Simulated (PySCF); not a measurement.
# HoCl₂+: ligand-field states

Aim: compute the ligand-field states of HoCl₂+.

Programs: PySCF 2.14.0, with routines of our own; each step states its level. All values are computed. Atoms count from 0.

## 1. The starting structure

3 atoms, charge 1, states of the metal's open shell are computed; geometry from: model geometry, bond lengths from ionic radii.

## 2. Ligand-field states: state-averaged CASSCF

What the job is given:

```
{"job": {"kind": "lf", "basis": {"metal": "x2c-TZVPall", "ligand": "x2c-SVPall"}, "nevpt": false}, "charge": 1, "metal": "Ho", "open_shell": "f10"}
Ho     0.000000     0.000000     0.000000
Cl     0.000000     0.000000     2.371000
Cl     0.000000     0.000000    -2.371000
```

With the program's defaults for keys left out, this is: state-averaged CASSCF of the metal shell.

The run is started by

```console
$ OMP_NUM_THREADS=1 python lf_run.py task.json out
```

The driver reads the jobs from task.json and runs them one after another.

Log:

```text
ValueError: cannot convert float NaN to integer
```

Wall time 10 s (1 thread of Intel Xeon 6975P-C, shared host); peak memory 0.36 GiB.

**What went wrong.** The driver itself broke with the error shown; the message names no setting of the input.

## 3. Ligand-field states: state-averaged CASSCF (bond angle at 170°)

What the job is given:

```
{"job": {"kind": "lf", "basis": {"metal": "x2c-TZVPall", "ligand": "x2c-SVPall"}, "nevpt": false, "reuse": true}, "charge": 1, "metal": "Ho", "open_shell": "f10"}
Ho     0.000000     0.000000     0.000000
Cl     0.206646     0.000000     2.361978
Cl     0.206646     0.000000    -2.361978
```

Method: state-averaged CASSCF of the metal f shell, state-interaction spin-orbit coupling.

Log:

```text
basis functions 140, electrons 100, active (10e, 7o)
stage 1: DIIS on the effective Fock matrix, level shift 0.30
cycle   1  E = -13522.3476983116  dE = -1.352e+04  max|g| = 4.969e+00
cycle   2  E = -13503.6080119183  dE =  1.874e+01  max|g| = 7.553e+00
cycle   3  E = -13474.3857633252  dE =  2.922e+01  max|g| = 1.060e+01
cycle   4  E = -13532.7658590097  dE = -5.838e+01  max|g| = 1.084e+00
cycle   5  E = -13533.3845060453  dE = -6.186e-01  max|g| = 4.491e-01
cycle   6  E = -13532.9467706411  dE =  4.377e-01  max|g| = 5.592e-01
cycle   7  E = -13533.1672902393  dE = -2.205e-01  max|g| = 4.014e-01
cycle   8  E = -13532.9133458884  dE =  2.539e-01  max|g| = 5.554e-01
cycle   9  E = -13532.4697360504  dE =  4.436e-01  max|g| = 8.564e-01
cycle  10  E = -13530.5000009689  dE =  1.970e+00  max|g| = 1.725e+00
cycle  11  E = -13529.6270241877  dE =  8.730e-01  max|g| = 2.135e+00
cycle  12  E = -13529.5288893498  dE =  9.813e-02  max|g| = 2.179e+00
cycle  13  E = -13529.5456259444  dE = -1.674e-02  max|g| = 2.179e+00
cycle  14  E = -13529.7253138195  dE = -1.797e-01  max|g| = 2.109e+00
cycle  15  E = -13529.2405421589  dE =  4.848e-01  max|g| = 2.256e+00
stage 2: quasi-Newton rotations from the point of smallest gradient
cycle  17  E = -13533.3628927251  dE = -1.956e-01  max|g| = 2.340e-01
cycle  18  E = -13533.4512072912  dE = -8.831e-02  max|g| = 2.095e-01
cycle  20  E = -13533.5429758452  dE = -9.177e-02  max|g| = 1.639e-01
cycle  21  E = -13533.6025456305  dE = -5.957e-02  max|g| = 7.595e-02
cycle  23  E = -13533.6096416607  dE = -7.096e-03  max|g| = 7.307e-02
cycle  24  E = -13533.6115009570  dE = -1.859e-03  max|g| = 3.031e-02
cycle  25  E = -13533.6117670523  dE = -2.661e-04  max|g| = 3.362e-03
cycle  26  E = -13533.6117797143  dE = -1.266e-05  max|g| = 1.691e-03
cycle  27  E = -13533.6117815938  dE = -1.880e-06  max|g| = 2.516e-04
cycle  28  E = -13533.6117817474  dE = -1.536e-07  max|g| = 5.364e-05
cycle  29  E = -13533.6117817550  dE = -7.583e-09  max|g| = 3.019e-05
cycle  30  E = -13533.6117817568  dE = -1.761e-09  max|g| = 5.547e-06
converged average energy = -13533.6117817568

 mult deg   label        CASSCF/cm-1   NEVPT2/cm-1
   5   2   5I                  0.0
   5   2   5I                723.4
   5   2   5I                795.1
   5   2   5I                831.4
   5   2   5I                961.9
   5   1   5A2              1116.1
   5   1   5B1              1122.6
   5   1   5A1              1189.9
   5   1   5B2             17655.8
   5   1   5A2             17959.4
   5   1   5B1             17970.1
   5   2   5F              18373.8
   5   1   5A1             18384.1
   5   2   5F              19018.6
   3   1   3B2             21756.9
   3   2   3K              21766.2
   3   1   3B2             21786.3
   3   1   3A1             21786.3
   3   2   3K              21804.9
   3   2   3K              21810.3
   3   2   3K              21815.6
   3   2   3K              21843.5
   3   2   3K              21897.2
   3   2   3H              26916.0
   3   2   3H              27317.9
   3   2   3H              27643.2
   3   1   3B2             27888.9
   3   1   3A1             27888.9
   3   1   3B1             28011.5
   3   1   3A2             28015.2
   3   1   3B2             28056.2
   5   1   5B2             28502.3
   5   1   5A1             28502.3
   5   1   5A2             28668.7
   5   1   5B1             28674.1
   5   2   5G              28716.4
   5   2   5G              28727.3
   5   1   5A1             28823.9
   3   2   3L              29720.1
   3   2   3L              29742.7
   3   2   3G              29769.4
   3   2   3L              29800.2
   3   1   3A1             29807.4
   3   1   3B2             30038.0
   3   1   3A1             30038.0
   3   1   3L              30046.3
   3   2   3L              30046.6
   3   1   3L              30047.0
   3   2   3G              30127.1
   3   1   3B1             30128.0
   3   2   3L              30204.5
   3   2   3L              30528.4
   3   2   3L              30974.6
   3   2   3L              31460.9
   3   1   3A1             32457.9
   3   1   3B1             32578.8
   3   1   3A2             32582.7
   3   1   3B2             33189.6
   3   1   3A1             33189.6
   3   1   3B2             33350.3

spin-orbit levels / cm-1
      0.00  x2  5I 0.95 3K 0.05
    489.77  x2  5I 0.65 5I 0.29 3K 0.04
    678.38  x2  5I 0.50 5I 0.38 5I 0.06
    747.25  x2  5I 0.45 5I 0.36 5I 0.13
    804.87  x2  5I 0.46 5I 0.25 5I 0.21
    882.25  x2  5I 0.42 5I 0.30 5A2 0.08
    969.07  x1  5I 0.36 5A2 0.19 5B1 0.17
    969.16  x1  5I 0.36 5A2 0.18 5B1 0.18
   1036.48  x1  5A2 0.42 5A1 0.29 5I 0.18
   1041.22  x1  5B1 0.42 5A1 0.30 5I 0.17
   1065.68  x1  5A1 0.40 5B1 0.25 5A2 0.22
   5185.35  x2  5I 0.68 5I 0.30
   5459.15  x2  5I 0.39 5I 0.38 5I 0.21
   5672.58  x2  5I 0.43 5I 0.40 5I 0.10
   5804.39  x2  5I 0.44 5I 0.35 5I 0.18
   5892.41  x2  5I 0.27 5I 0.23 5A2 0.20
   5953.95  x1  5I 0.33 5A1 0.32 5I 0.10
   5954.04  x1  5I 0.33 5A1 0.32 5I 0.10
   5989.49  x1  5I 0.34 5A1 0.22 5B1 0.16
   5992.54  x1  5I 0.33 5A1 0.23 5A2 0.15
   6003.27  x1  5I 0.39 5B1 0.31 5A2 0.28
   8885.64  x2  5I 0.52 5I 0.37 5I 0.08
   9080.09  x2  5I 0.40 5I 0.34 5I 0.15
   9335.50  x2  5I 0.37 5I 0.28 5I 0.23
   9491.86  x2  5I 0.29 5I 0.16 5A2 0.16
   9563.98  x1  5A1 0.35 5I 0.24 5I 0.17
   9564.10  x1  5A1 0.35 5I 0.24 5I 0.17
   9588.62  x1  5A2 0.40 5I 0.32 5B1 0.19
   9591.04  x1  5B1 0.41 5I 0.31 5A2 0.18
   9594.97  x1  5I 0.71 5A1 0.24
```

Run time: 11 s. Hardware: 1 thread of Intel Xeon 6975P-C, shared host; peak memory 0.42 GiB.

Key values:

```csv
quantity,value
spin-orbit constant ζ,2156 cm⁻¹
```

Powder susceptibility:

```csv
T (K),χT (cm³ K/mol),μ(eff)
2,12.393,9.96
5,12.407,9.96
10,12.429,9.97
20,12.475,9.99
30,12.520,10.01
50,12.611,10.04
75,12.725,10.09
100,12.837,10.13
150,13.049,10.21
200,13.234,10.29
250,13.387,10.35
300,13.509,10.39
```

## 4. Ligand-field states: state-averaged CASSCF (bond angle at 160°)

The job, as its differences from that of step 3:

```diff
@@ -2,3 +2,3 @@
 Ho     0.000000     0.000000     0.000000
-Cl     0.206646     0.000000     2.361978
-Cl     0.206646     0.000000    -2.361978
+Cl     0.411720     0.000000     2.334979
+Cl     0.411720     0.000000    -2.334979
```

Level: state-averaged CASSCF of the metal f shell, state-interaction spin-orbit coupling.

Log:

```text
basis functions 140, electrons 100, active (10e, 7o)
start from the orbitals of the previous structure
stage 1: DIIS on the effective Fock matrix, level shift 0.30
cycle   1  E = -13532.9240520513  dE = -1.353e+04  max|g| = 3.698e+01
cycle   2  E = -13533.5528950625  dE = -6.288e-01  max|g| = 3.310e-01
cycle   3  E = -13533.4914844098  dE =  6.141e-02  max|g| = 3.220e-01
cycle   4  E = -13533.3678962148  dE =  1.236e-01  max|g| = 3.671e-01
cycle   5  E = -13532.7181010181  dE =  6.498e-01  max|g| = 6.717e-01
cycle   6  E = -13532.0158684171  dE =  7.022e-01  max|g| = 9.547e-01
cycle   7  E = -13530.6106277111  dE =  1.405e+00  max|g| = 1.774e+00
cycle   8  E = -13530.6079872961  dE =  2.640e-03  max|g| = 1.839e+00
cycle   9  E = -13531.0034567818  dE = -3.955e-01  max|g| = 1.659e+00
cycle  10  E = -13531.1351679841  dE = -1.317e-01  max|g| = 1.560e+00
cycle  11  E = -13531.1309079528  dE =  4.260e-03  max|g| = 1.550e+00
cycle  12  E = -13531.4621728221  dE = -3.313e-01  max|g| = 1.414e+00
cycle  13  E = -13531.4764181511  dE = -1.425e-02  max|g| = 1.415e+00
cycle  14  E = -13531.2427660944  dE =  2.337e-01  max|g| = 1.443e+00
cycle  15  E = -13532.8054914794  dE = -1.563e+00  max|g| = 5.645e-01
stage 2: quasi-Newton rotations from the point of smallest gradient
cycle  17  E = -13533.5797559900  dE = -8.827e-02  max|g| = 1.193e-01
cycle  18  E = -13533.6058857474  dE = -2.613e-02  max|g| = 1.260e-01
cycle  20  E = -13533.6072517901  dE = -1.366e-03  max|g| = 1.447e-01
cycle  21  E = -13533.6139953303  dE = -6.744e-03  max|g| = 1.639e-02
cycle  22  E = -13533.6140809219  dE = -8.559e-05  max|g| = 2.442e-03
cycle  23  E = -13533.6140921745  dE = -1.125e-05  max|g| = 1.314e-03
cycle  24  E = -13533.6140933853  dE = -1.211e-06  max|g| = 2.420e-04
cycle  25  E = -13533.6140934811  dE = -9.578e-08  max|g| = 9.359e-05
cycle  26  E = -13533.6140934939  dE = -1.275e-08  max|g| = 3.716e-05
cycle  27  E = -13533.6140934946  dE = -7.312e-10  max|g| = 5.734e-06
converged average energy = -13533.6140934946

 mult deg   label        CASSCF/cm-1   NEVPT2/cm-1
   5   2   5I                  0.0
   5   2   5I                653.5
   5   2   5I                742.3
   5   2   5I                790.5
   5   2   5I                911.8
   5   1   5A2              1039.5
   5   1   5B1              1063.6
   5   1   5A1              1113.7
   5   1   5B2             17656.1
   5   1   5A2             17915.2
   5   1   5B1             17955.6
   5   2   5F              18330.4
   5   1   5A1             18341.5
   5   2   5F              18959.3
   3   1   3B2             21716.5
   3   1   3A2             21722.8
   3   1   3B1             21725.3
   3   1   3B2             21740.9
   3   1   3A1             21740.9
   3   2   3K              21757.6
   3   1   3K              21769.6
   3   2   3K              21769.6
   3   1   3K              21769.7
   3   2   3K              21800.0
   3   2   3K              21844.5
   3   2   3H              26914.3
   3   2   3H              27296.1
   3   1   3B1             27604.8
   3   1   3A2             27604.8
   3   1   3B2             27836.5
   3   1   3A1             27837.2
   3   1   3B1             27950.5
   3   1   3A2             27964.4
   3   1   3B2             27997.4
   5   1   5B2             28466.6
   5   1   5A1             28466.7
   5   1   5A2             28601.0
   5   1   5B1             28620.4
   5   2   5G              28648.9
   5   2   5G              28660.5
   5   1   5A1             28742.8
   3   2   3G              29710.3
   3   3   3G              29728.0
   3   1   3A1             29728.8
   3   1   3A2             29774.6
   3   1   3B1             29781.9
   3   1   3A1             29785.8
   3   1   3B2             29990.7
   3   1   3A1             29991.1
   3   2   3L              29994.5
   3   1   3B2             30016.1
   3   1   3A1             30016.3
   3   1   3B1             30071.4
   3   1   3A2             30071.5
   3   1   3A1             30074.6
   3   1   3B1             30178.3
   3   1   3A2             30178.3
   3   2   3L              30481.0
   3   2   3L              30894.6
   3   2   3L              31352.5

spin-orbit levels / cm-1
      0.00  x2  5I 0.95 3K 0.05
    444.21  x2  5I 0.66 5I 0.29 3K 0.04
    625.16  x2  5I 0.50 5I 0.39 5I 0.06
    699.84  x2  5I 0.45 5I 0.36 5I 0.13
    760.38  x1  5I 0.46 5I 0.25 5I 0.21
    760.39  x1  5I 0.46 5I 0.25 5I 0.21
    834.25  x1  5I 0.42 5I 0.30 5A2 0.09
    834.27  x1  5I 0.42 5I 0.30 5A2 0.08
    912.43  x1  5I 0.36 5A2 0.23 5B1 0.13
    913.75  x1  5I 0.36 5A2 0.18 5B1 0.18
    967.29  x1  5A2 0.42 5A1 0.28 5I 0.19
    984.91  x1  5B1 0.43 5A1 0.32 5I 0.15
   1000.93  x1  5A1 0.40 5B1 0.28 5A2 0.18
   5165.61  x2  5I 0.68 5I 0.29
   5425.92  x2  5I 0.38 5I 0.38 5I 0.21
   5626.08  x2  5I 0.43 5I 0.40 5I 0.10
   5753.07  x2  5I 0.43 5I 0.34 5I 0.18
   5838.59  x1  5I 0.27 5I 0.23 5A2 0.21
   5838.63  x1  5I 0.27 5I 0.23 5A2 0.21
   5897.19  x1  5I 0.32 5A1 0.31 5A2 0.12
   5898.53  x1  5I 0.33 5A1 0.33 5I 0.10
   5928.61  x1  5I 0.36 5A1 0.20 5B1 0.17
   5940.09  x1  5I 0.31 5A1 0.25 5B1 0.15
   5947.19  x1  5I 0.37 5B1 0.34 5A2 0.24
   8858.18  x2  5I 0.52 5I 0.36 5I 0.08
   9051.85  x2  5I 0.39 5I 0.35 5I 0.15
   9287.98  x2  5I 0.37 5I 0.28 5I 0.23
   9435.35  x1  5I 0.29 5A2 0.18 5I 0.16
   9435.39  x1  5I 0.29 5A2 0.17 5I 0.16
   9505.84  x1  5A1 0.33 5I 0.23 5I 0.18
```

It took 9.8 s on 1 thread of Intel Xeon 6975P-C, shared host; peak memory 0.42 GiB.

Key values:

```csv
quantity,value
spin-orbit constant ζ,2156 cm⁻¹
```

Powder susceptibility:

```csv
T (K),χT (cm³ K/mol),μ(eff)
2,12.389,9.95
20,12.479,9.99
100,12.876,10.15
300,13.558,10.41
```

## 5. Ligand-field states: state-averaged CASSCF (bond angle at 150°)

The job, as its differences from that of step 4:

```diff
@@ -2,3 +2,3 @@
 Ho     0.000000     0.000000     0.000000
-Cl     0.411720     0.000000     2.334979
-Cl     0.411720     0.000000    -2.334979
+Cl     0.613660     0.000000     2.290210
+Cl     0.613660     0.000000    -2.290210
```

With the program's defaults for keys left out, this is: state-averaged CASSCF of the metal f shell, state-interaction spin-orbit coupling.

Log:

```text
basis functions 140, electrons 100, active (10e, 7o)
start from the orbitals of the previous structure
stage 1: DIIS on the effective Fock matrix, level shift 0.30
cycle   1  E = -13532.9958766568  dE = -1.353e+04  max|g| = 2.904e+01
cycle   2  E = -13533.5601635314  dE = -5.643e-01  max|g| = 2.619e-01
cycle   3  E = -13533.5047062816  dE =  5.546e-02  max|g| = 3.017e-01
cycle   4  E = -13533.3705677288  dE =  1.341e-01  max|g| = 3.592e-01
cycle   5  E = -13532.5670512570  dE =  8.035e-01  max|g| = 7.660e-01
cycle   6  E = -13532.2000953757  dE =  3.670e-01  max|g| = 9.900e-01
cycle   7  E = -13530.8045154110  dE =  1.396e+00  max|g| = 1.663e+00
cycle   8  E = -13531.4635756713  dE = -6.591e-01  max|g| = 1.435e+00
cycle   9  E = -13530.9332035230  dE =  5.304e-01  max|g| = 1.648e+00
cycle  10  E = -13531.5024882044  dE = -5.693e-01  max|g| = 1.405e+00
cycle  11  E = -13531.0458806796  dE =  4.566e-01  max|g| = 1.575e+00
cycle  12  E = -13531.2909649772  dE = -2.451e-01  max|g| = 1.464e+00
cycle  13  E = -13530.5905371832  dE =  7.004e-01  max|g| = 1.722e+00
cycle  14  E = -13531.2454582110  dE = -6.549e-01  max|g| = 1.443e+00
cycle  15  E = -13532.1279165292  dE = -8.825e-01  max|g| = 7.810e-01
stage 2: quasi-Newton rotations from the point of smallest gradient
cycle  17  E = -13533.6146474026  dE = -5.448e-02  max|g| = 3.147e-02
cycle  18  E = -13533.6168944976  dE = -2.247e-03  max|g| = 9.793e-03
cycle  19  E = -13533.6170156865  dE = -1.212e-04  max|g| = 9.631e-03
cycle  20  E = -13533.6170576265  dE = -4.194e-05  max|g| = 1.634e-03
cycle  21  E = -13533.6170626169  dE = -4.990e-06  max|g| = 6.915e-04
cycle  22  E = -13533.6170633966  dE = -7.797e-07  max|g| = 1.731e-04
cycle  23  E = -13533.6170634755  dE = -7.887e-08  max|g| = 3.547e-05
cycle  24  E = -13533.6170634790  dE = -3.562e-09  max|g| = 8.878e-06
converged average energy = -13533.6170634790

 mult deg   label        CASSCF/cm-1   NEVPT2/cm-1
   5   2   5I                  0.0
   5   2   5I                553.6
   5   2   5I                665.4
   5   2   5I                728.9
   5   1   5A1               834.0
   5   1   5B2               837.3
   5   1   5A2               928.0
   5   1   5B1               976.1
   5   1   5A1              1004.8
   5   1   5B2             17656.3
   5   1   5A2             17852.0
   5   1   5B1             17935.8
   5   2   5F              18266.7
   5   1   5A1             18278.7
   5   2   5F              18868.3
   3   1   3B2             21656.0
   3   1   3A2             21659.1
   3   1   3B1             21664.0
   3   2   3K              21674.0
   3   2   3K              21687.7
   3   1   3B2             21700.5
   3   1   3A1             21700.5
   3   2   3K              21708.5
   3   2   3K              21734.8
   3   2   3K              21767.0
   3   2   3H              26912.7
   3   2   3H              27261.9
   3   1   3B1             27546.0
   3   1   3A2             27546.1
   3   1   3B2             27756.3
   3   1   3A1             27759.8
   3   1   3B1             27858.8
   3   1   3A2             27887.7
   3   1   3B2             27910.9
   5   1   5B2             28412.7
   5   1   5A1             28413.3
   5   1   5A2             28500.0
   5   1   5B1             28532.6
   5   1   5A2             28553.8
   5   1   5G              28562.6
   5   1   5G              28563.1
   5   1   5A1             28563.1
   5   1   5A1             28625.1
   3   2   3G              29660.8
   3   1   3A1             29695.1
   3   3   3G              29698.8
   3   1   3A2             29738.6
   3   1   3B1             29753.6
   3   1   3A1             29754.0
   3   1   3B2             29916.1
   3   1   3A1             29918.7
   3   2   3L              29921.3
   3   2   3L              29981.8
   3   1   3B1             29989.4
   3   1   3A2             29990.8
   3   1   3A1             29998.1
   3   1   3B1             30141.2
   3   1   3A2             30141.2
   3   2   3L              30411.5
   3   2   3L              30776.6

spin-orbit levels / cm-1
      0.00  x2  5I 0.95 3K 0.05
    377.90  x2  5I 0.67 5I 0.28 3K 0.04
    547.88  x2  5I 0.50 5I 0.39 5I 0.06
    629.98  x2  5I 0.44 5I 0.36 5I 0.13
    693.75  x2  5I 0.46 5I 0.21 5B2 0.12
    761.73  x1  5I 0.29 5A1 0.24 5B2 0.18
    762.00  x1  5I 0.29 5B2 0.23 5A1 0.19
    825.32  x1  5A1 0.36 5A2 0.29 5I 0.11
    831.50  x1  5B2 0.36 5A2 0.19 5B1 0.17
    866.49  x1  5A2 0.41 5A1 0.25 5B2 0.12
    901.91  x1  5B1 0.43 5A1 0.35 5B2 0.06
    909.05  x1  5A1 0.41 5B1 0.34 5A2 0.12
   5138.41  x2  5I 0.69 5I 0.29
   5376.61  x2  5I 0.38 5I 0.37 5I 0.22
   5557.53  x2  5I 0.43 5I 0.40 5I 0.09
   5677.00  x1  5I 0.34 5A1 0.22 5B2 0.21
   5677.01  x1  5I 0.34 5A1 0.22 5B2 0.22
   5758.24  x1  5I 0.27 5A2 0.24 5I 0.23
   5758.65  x1  5I 0.27 5A2 0.23 5I 0.23
   5811.02  x1  5I 0.30 5A1 0.27 5A2 0.17
   5816.72  x1  5I 0.33 5A1 0.33 5A1 0.11
   5839.25  x1  5A1 0.20 5B1 0.20 5B2 0.18
   5862.82  x1  5A1 0.28 5B1 0.17 5B2 0.15
   5866.41  x1  5B1 0.36 5A2 0.19 5B2 0.18
   8820.03  x2  5I 0.54 5I 0.35 5I 0.08
   9009.19  x2  5I 0.38 5I 0.35 5I 0.15
   9217.41  x2  5I 0.37 5I 0.28 5A1 0.12
   9351.43  x1  5I 0.29 5A2 0.20 5I 0.16
   9351.80  x1  5I 0.29 5A2 0.19 5I 0.16
   9418.33  x1  5A1 0.28 5I 0.22 5A1 0.21
```

It took 9.5 s on 1 thread of Intel Xeon 6975P-C, shared host; peak memory 0.42 GiB.

From this job:

```csv
quantity,value
spin-orbit constant ζ,2156 cm⁻¹
```

Powder susceptibility:

```csv
T (K),χT (cm³ K/mol),μ(eff)
2,12.377,9.95
20,12.483,9.99
100,12.945,10.17
300,13.628,10.44
```

[end of part 1 of 2]
